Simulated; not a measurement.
# ThAu2Si2 (ThCr2Si2 type): an atom of Au hops into a vacancy, part 2 of 2

One Au atom is taken out of a 1×1×2 supercell of ThAu2Si2 (ThCr2Si2 type). How high is the barrier for its neighbour Au2, 3.09 Å away, to move into the hole?

DFT PBE, scalar-relativistic, plane waves, PAW.

**6. The output, continued: one Au removed and a neighbour moved into its place, atoms relaxed**

The log, continued, shortened:

```text
relax step   4: F+E_penalty+E_count = -68463.44784568 eV  Δ(F+E_penalty+E_count) = -3.717e-3 eV  max|allowed force component| = 8.333e-3 eV/Å  Δτ_max = 0.0234 Å  (5 SCF iters, dr2 threshold 1.41e-6 eV, accepted)
[...]
relax step   5: F+E_penalty+E_count = -68463.44784584 eV  Δ(F+E_penalty+E_count) = -1.519e-7 eV  max|allowed force component| = 8.537e-3 eV/Å  Δτ_max = 0.0000 Å  (3 SCF iters, accepted)
SCF converged after 3 iterations
Free energy (F): -68463.447846 eV
[...]
E sigma→0 (E₀):  -68463.446664 eV
Entropy (-TS):   -0.002364 eV (-0.263 meV/atom)
Fermi energy:    13.764772 eV
[...]
--- Forces (eV/Å), atoms counted from 1 ---
  atom   1  Th    -0.00853662    -0.00853662     0.00000000
  atom   2  Au     0.00000000     0.00000000     0.00000000
  atom   3  Si     0.00183743     0.00019260     0.00831914
  atom   4  Si     0.00019260     0.00183743    -0.00831914
[...]
--- Band table (eV; the first three rows and the last of 21) ---
[...]
--- Relaxed structure (5 steps of the walk, 5 accepted, 0 SCFs on fresh bases) ---
  F+E_penalty+E_count = -68463.44784584 eV   max|allowed force component| = 8.537e-3 eV/Å
  atoms:
    - { symbol: Th, position: [0.005711890472785618, 0.005711890472785619, 0.005711890472785619] }
    - { symbol: Au, position: [0.25, 0.7499999999999999, 0.24999999999999997] }
    - { symbol: Si, position: [0.40723958837240803, 0.3789004725812916, 0.01044523702349251] }
    - { symbol: Si, position: [0.613650885674577, 0.6419900014656934, 0.01044523702349251] }
    - { symbol: Th, position: [-0.005711890472785586, -0.005711890472785586, 0.49428810952721436] }
    - { symbol: Au, position: [0.7499999999999998, 0.25, 0.7499999999999999] }
    - { symbol: Au, position: [0.25, 0.7499999999999998, 0.7499999999999999] }
    - { symbol: Si, position: [0.35800999853430665, 0.386349114325423, 0.48955476297650746] }
    - { symbol: Si, position: [0.6210995274187082, 0.5927604116275919, 0.48955476297650746] }
```

It took 13 s on 8 threads of Arm Neoverse V2, shared host; peak memory 0.91 GiB.

Relaxation path:

| step | energy from step 1 (eV/cell) | largest force component (eV/Å) |
| --- | --- | --- |
| 1 | 0.0000 | 0.4728 |
| 2 | -0.1222 | 0.2236 |
| 3 | -0.1342 | 0.0916 |
| 4 | -0.1380 | 0.0083 |
| 5 | -0.1380 | 0.0085 |

Step 1 is the start. Step 5 solves the same geometry again.

The largest move, 0.11 Å, is shared by several atoms, Si3 among them.

**7. Nudged elastic band**

crystal.atoms is the relaxed first end and neb.final_atoms the relaxed second end.

Contents of input.yaml:

```yaml
crystal:
  lattice:
    - [-2.1816340191, 2.1816340191, 5.0883031549]
    - [2.1816340191, -2.1816340191, 5.0883031549]
    - [4.3632680382, 4.3632680382, -10.1766063098]
  atoms:
    - { symbol: Th, position: [0.0057117313, 0.0057117313, 0.0057117313] }
    - { symbol: Au, position: [0.75, 0.25, 0.25] }
    - { symbol: Si, position: [0.3789006122, 0.4072394786, 0.0104452296] }
    - { symbol: Si, position: [0.6419898469, 0.6136509805, 0.0104452296] }
    - { symbol: Th, position: [-0.0057117313, -0.0057117313, 0.4942882687] }
    - { symbol: Au, position: [0.75, 0.25, 0.75] }
    - { symbol: Au, position: [0.25, 0.75, 0.75] }
    - { symbol: Si, position: [0.3863490195, 0.3580101531, 0.4895547704] }
    - { symbol: Si, position: [0.5927605214, 0.6210993878, 0.4895547704] }
basis:
  ecutwfc: 420
  ecutrho_ratio: 4
kpoints:
  mp_grid: { grid: [4, 4, 4] }
hamiltonian:
  xc: pbe
scf:
  occupations: { method: gaussian, width: 0.05 }
output:
  forces: true
  stress: false
  eigenvalues: true
neb:
  images: 3
  climbing: immediate
  f_tol: 0.08
  max_iterations: 30
  order_check: false
  final_atoms:
    - { symbol: Th, position: [0.00571189, 0.00571189, 0.00571189] }
    - { symbol: Au, position: [0.25, 0.75, 0.25] }
    - { symbol: Si, position: [0.40723959, 0.37890047, 0.01044524] }
    - { symbol: Si, position: [0.61365089, 0.64199, 0.01044524] }
    - { symbol: Th, position: [-0.00571189, -0.00571189, 0.49428811] }
    - { symbol: Au, position: [0.75, 0.25, 0.75] }
    - { symbol: Au, position: [0.25, 0.75, 0.75] }
    - { symbol: Si, position: [0.35801, 0.38634911, 0.48955476] }
    - { symbol: Si, position: [0.62109953, 0.59276041, 0.48955476] }
```

On the command line:

```
> dft run input.yaml --threads 8 --pin off --max-ram 12288MiB --backend cpu --events-out ev --progress --plain --runs-dir out
```

Log, shortened:

```text
Warning: neb: disabling space-group detection — the band's intermediate images generally break the endpoint symmetry, so no spatial operation reduces the k-mesh or symmetrises the density, except that a semilocal band can use its path's symmetry ahead of convergence; time reversal is [...]
Warning: RAYON_NUM_THREADS=8 ignored (pool sized by the plan → 8); use --threads N
[...]
Pseudopotentials: kind: paw
Pseudopotential: Th, paw, valence charge 12, recommended cutoff 420 eV (normal), Th.paw
Pseudopotential: Au, paw, valence charge 19, recommended cutoff 420 eV (normal), Au.paw
Pseudopotential: Si, paw, valence charge 4, recommended cutoff 420 eV (normal), Si.paw
Functional definition: PBE
[...]
parallel-image band execution: 2 concurrent image workers
NEB image 0
Crystal: 9 atoms, lattice volume = 193.743 Å³
Basis set: ecut = 420 eV, 3787 PW (Γ), exchange–correlation on 80×80×160 points (8 copies of the dense FFT grid, shifted against one another)
Bands: 59, of which v1, the nominal top of the filled ones, is band 49 counted from 1 (48 counted from 0)
Symmetry: 1 space group operations
k-points: 36 of 64 (time reversal used)
[...]
SCF iter   1: F=—  HF=-68463.444860 eV  |F-HF|=—  |Δ(HF+E_count)|=         —  Δρ=3.81e-3  dr2=2.29e-2  ethr=1.77e-3  ⟨swp⟩=7.1  Hψ=8445  notcnv=0  defer=1
[...]
NEB image 4
[...]
NEB end point (image 0): max|allowed force component| = 8.620e-3 eV/Å (the criterion of neb.relax_end_points is 1.600e-2)
NEB end point (image 4): max|allowed force component| = 8.620e-3 eV/Å (the criterion of neb.relax_end_points is 1.600e-2)
NEB image 1
[...]
NEB image 2
[...]
NEB image 3
[...]
NEB iter   1: max|band force component| = 6.336e0 eV/Å  barrier→ = 4.4005 eV  barrier← = 4.4005 eV  CI = image 2  Δτ_max = 0.2000 Å  (40 SCF iters)
NEB image 1
[...]
NEB image 2
[...]
NEB image 3
[...]
SCF iter   1: F=—  HF=-68462.896247 eV  |F-HF|=—  |Δ(HF+E_count)|=         —  Δρ=1.20e-2  dr2=5.47e-1  ethr=5.62e-4  ⟨swp⟩=1.1  Hψ=11848  notcnv=0
```

**8. The output, continued: hop of Au into the vacancy**

The log, continued, shortened:

```text
SCF iter   2: F=—  HF=-68462.813286 eV  |F-HF|=—  |Δ(HF+E_count)|=   8.30e-2  Δρ=6.88e-3  dr2=2.25e-1  ethr=5.62e-4  ⟨swp⟩=2.1  Hψ=2441  notcnv=0
[...]
NEB iter   2: max|band force component| = 2.070e0 eV/Å  barrier→ = 1.8248 eV  barrier← = 1.8248 eV  CI = image 2  Δτ_max = 0.1032 Å  (27 SCF iters)
[...]
NEB iter   4: max|band force component| = 1.559e-1 eV/Å  barrier→ = 1.2955 eV  barrier← = 1.2955 eV  CI = image 2  Δτ_max = 0.0227 Å  (21 SCF iters)
[...]
NEB iter   5: max|band force component| = 2.940e-2 eV/Å  barrier→ = 1.2881 eV  barrier← = 1.2881 eV  CI = image 2  Δτ_max = 0.0000 Å  (18 SCF iters)
SCF converged after 6 iterations
Free energy (F): -68462.159749 eV
[...]
E sigma→0 (E₀):  -68462.157586 eV
Entropy (-TS):   -0.004327 eV (-0.481 meV/atom)
Fermi energy:    13.698509 eV
[...]
--- Forces (eV/Å), atoms counted from 1 ---
[...]
  climbing-image geometry (image 2):
  cell:  # Å, volume = 193.7433 Å³
    - [-2.1816340191, 2.1816340191, 5.0883031549]
    - [2.1816340191, -2.1816340191, 5.0883031549]
    - [4.3632680382, 4.3632680382, -10.1766063098]
  atoms:
    - { symbol: Th, position: [-0.011189065294230393, -0.011189064754469165, 0.009129351177390018] }
    - { symbol: Au, position: [0.5000000060178085, 0.500000001559352, 0.2500000019097658] }
    - { symbol: Si, position: [0.37049159271328685, 0.3704915869310655, -0.03736516216863893] }
    - { symbol: Si, position: [0.6624334206291923, 0.6624334275698748, 0.02843098232467067] }
    - { symbol: Th, position: [0.011189067597878188, 0.011189070675091006, 0.4908706504095446] }
    - { symbol: Au, position: [0.7488294155353863, 0.2511705857368823, 0.7500000003371468] }
    - { symbol: Au, position: [0.25117058713114654, 0.7488294109091949, 0.75000000081896] }
    - { symbol: Si, position: [0.33756657193372674, 0.337566571756827, 0.4715690159717246] }
    - { symbol: Si, position: [0.6295084087358047, 0.6295084046161818, 0.5373651592194364] }
```

It took 1.9 min on 8 threads of Arm Neoverse V2, shared host; peak memory 1.7 GiB.

**9. The band, image by image**

The 3 inner images lie between the fixed ends 0 and 4. Energy is taken from image 0, and the path length is the program's own coordinate along the band.

| image | path (Å) | energy (eV) | Au2 x y z (Å) | band force (eV/Å) |
| --- | --- | --- | --- | --- |
| 0 | 0.000 | 0.0000 | 0.00 2.18 2.54 | - |
| 1 | 0.830 | 0.5540 | 0.51 1.68 2.54 | 0.018 |
| 2* | 1.660 | 1.2881 | 1.09 1.09 2.54 | 0.029 |
| 3 | 2.490 | 0.5540 | 1.68 0.51 2.54 | 0.018 |
| 4 | 3.319 | 0.0000 | 2.18 0.00 2.54 | - |

The star marks the climbing image.

image, energy (eV) and a bar:
```
        0      0.000 
        1      0.554 #############
        2      1.288 ##############################
        3      0.554 #############
        4      0.000
```

The top of the band by iteration:

| iteration | highest image above image 0 (eV) | largest band force (eV/Å) |
| --- | --- | --- |
| 1 | 4.4005 | 6.336 |
| 2 | 1.8248 | 2.070 |
| 3 | 1.3946 | 0.767 |
| 4 | 1.2955 | 0.156 |
| 5 | 1.2881 | 0.029 |

Positions of all images (Å):

```xyz
9
Lattice="-2.182 2.182 5.088 2.182 -2.182 5.088 4.363 4.363 -10.177" Properties=species:S:1:pos:R:3 pbc="T T T" image=0 dE=0.0000
Th    0.025    0.025    0.000
Au    0.000    2.182    2.544
Si    0.107   -0.016    3.894
Si   -0.016    0.107    6.283
Th    2.157    2.157   -5.088
Au    2.182    4.363   -2.544
Au    4.363    2.182   -2.544
Si    2.074    2.198   -1.194
Si    2.198    2.074    1.194
9
Lattice="-2.182 2.182 5.088 2.182 -2.182 5.088 4.363 4.363 -10.177" Properties=species:S:1:pos:R:3 pbc="T T T" image=1 dE=0.5540
Th    0.062   -0.001   -0.110
Au    0.506    1.675    2.544
Si   -0.062   -0.146    4.059
Si    0.098    0.159    6.410
Th    2.183    2.120   -4.978
Au    2.182    4.363   -2.544
Au    4.316    2.229   -2.544
Si    2.023    2.084   -1.322
Si    2.327    2.243    1.029
9
Lattice="-2.182 2.182 5.088 2.182 -2.182 5.088 4.363 4.363 -10.177" Properties=species:S:1:pos:R:3 pbc="T T T" image=2 dE=1.2881
Th    0.040    0.040   -0.207
Au    1.091    1.091    2.544
Si   -0.163   -0.163    4.151
Si    0.124    0.124    6.452
Th    2.142    2.142   -4.882
Au    2.187    4.358   -2.544
Au    4.358    2.187   -2.544
Si    2.058    2.058   -1.364
Si    2.345    2.345    0.938
9
Lattice="-2.182 2.182 5.088 2.182 -2.182 5.088 4.363 4.363 -10.177" Properties=species:S:1:pos:R:3 pbc="T T T" image=3 dE=0.5540
Th   -0.001    0.062   -0.110
Au    1.675    0.506    2.544
Si   -0.146   -0.062    4.059
Si    0.159    0.098    6.410
Th    2.120    2.183   -4.978
Au    2.229    4.316   -2.544
Au    4.363    2.182   -2.544
Si    2.084    2.023   -1.322
Si    2.243    2.327    1.029
9
Lattice="-2.182 2.182 5.088 2.182 -2.182 5.088 4.363 4.363 -10.177" Properties=species:S:1:pos:R:3 pbc="T T T" image=4 dE=0.0000
Th    0.025    0.025    0.000
Au    2.182    0.000    2.544
Si   -0.016    0.107    3.894
Si    0.107   -0.016    6.283
Th    2.157    2.157   -5.088
Au    2.182    4.363   -2.544
Au    4.363    2.182   -2.544
Si    2.198    2.074   -1.194
Si    2.074    2.198    1.194
```

**10. Summary of results**

This closing draws on all 2 parts.

| quantity | value |
| --- | --- |
| relaxation of the first end | 0.14 eV gained, farthest move 0.11 Å (Si3) |
| relaxation of the second end | 0.14 eV gained, farthest move 0.11 Å (Si3) |
| barrier forwards | 1.29 eV |
| barrier backwards | 1.29 eV |
| second end relative to first | 0.000 eV |
| highest image | 2 of 0 to 4, climbing |
| band iterations | 5 |

The barrier from the first end is 1.29 eV, 50 times kT at 300 K; with a typical attempt rate of 10^13 per second that is roughly 10^-9 events a second. The ends differ by 1 meV at most. The input switches the test of curvatures off, so the top was not shown to be a first-order saddle. The top still moved by 7 meV in the last iteration, which bounds the digits to trust. The cell of 9 atoms is small, so the barrier is not converged with size. The volume was held, and the relaxed vacancy cell stands at -5.6 GPa. Spin–orbit coupling is left out, though the cell holds Th; in elements this heavy it can shift levels and gaps by tenths of an eV. The k-mesh is coarse, so small energy differences aren't converged.
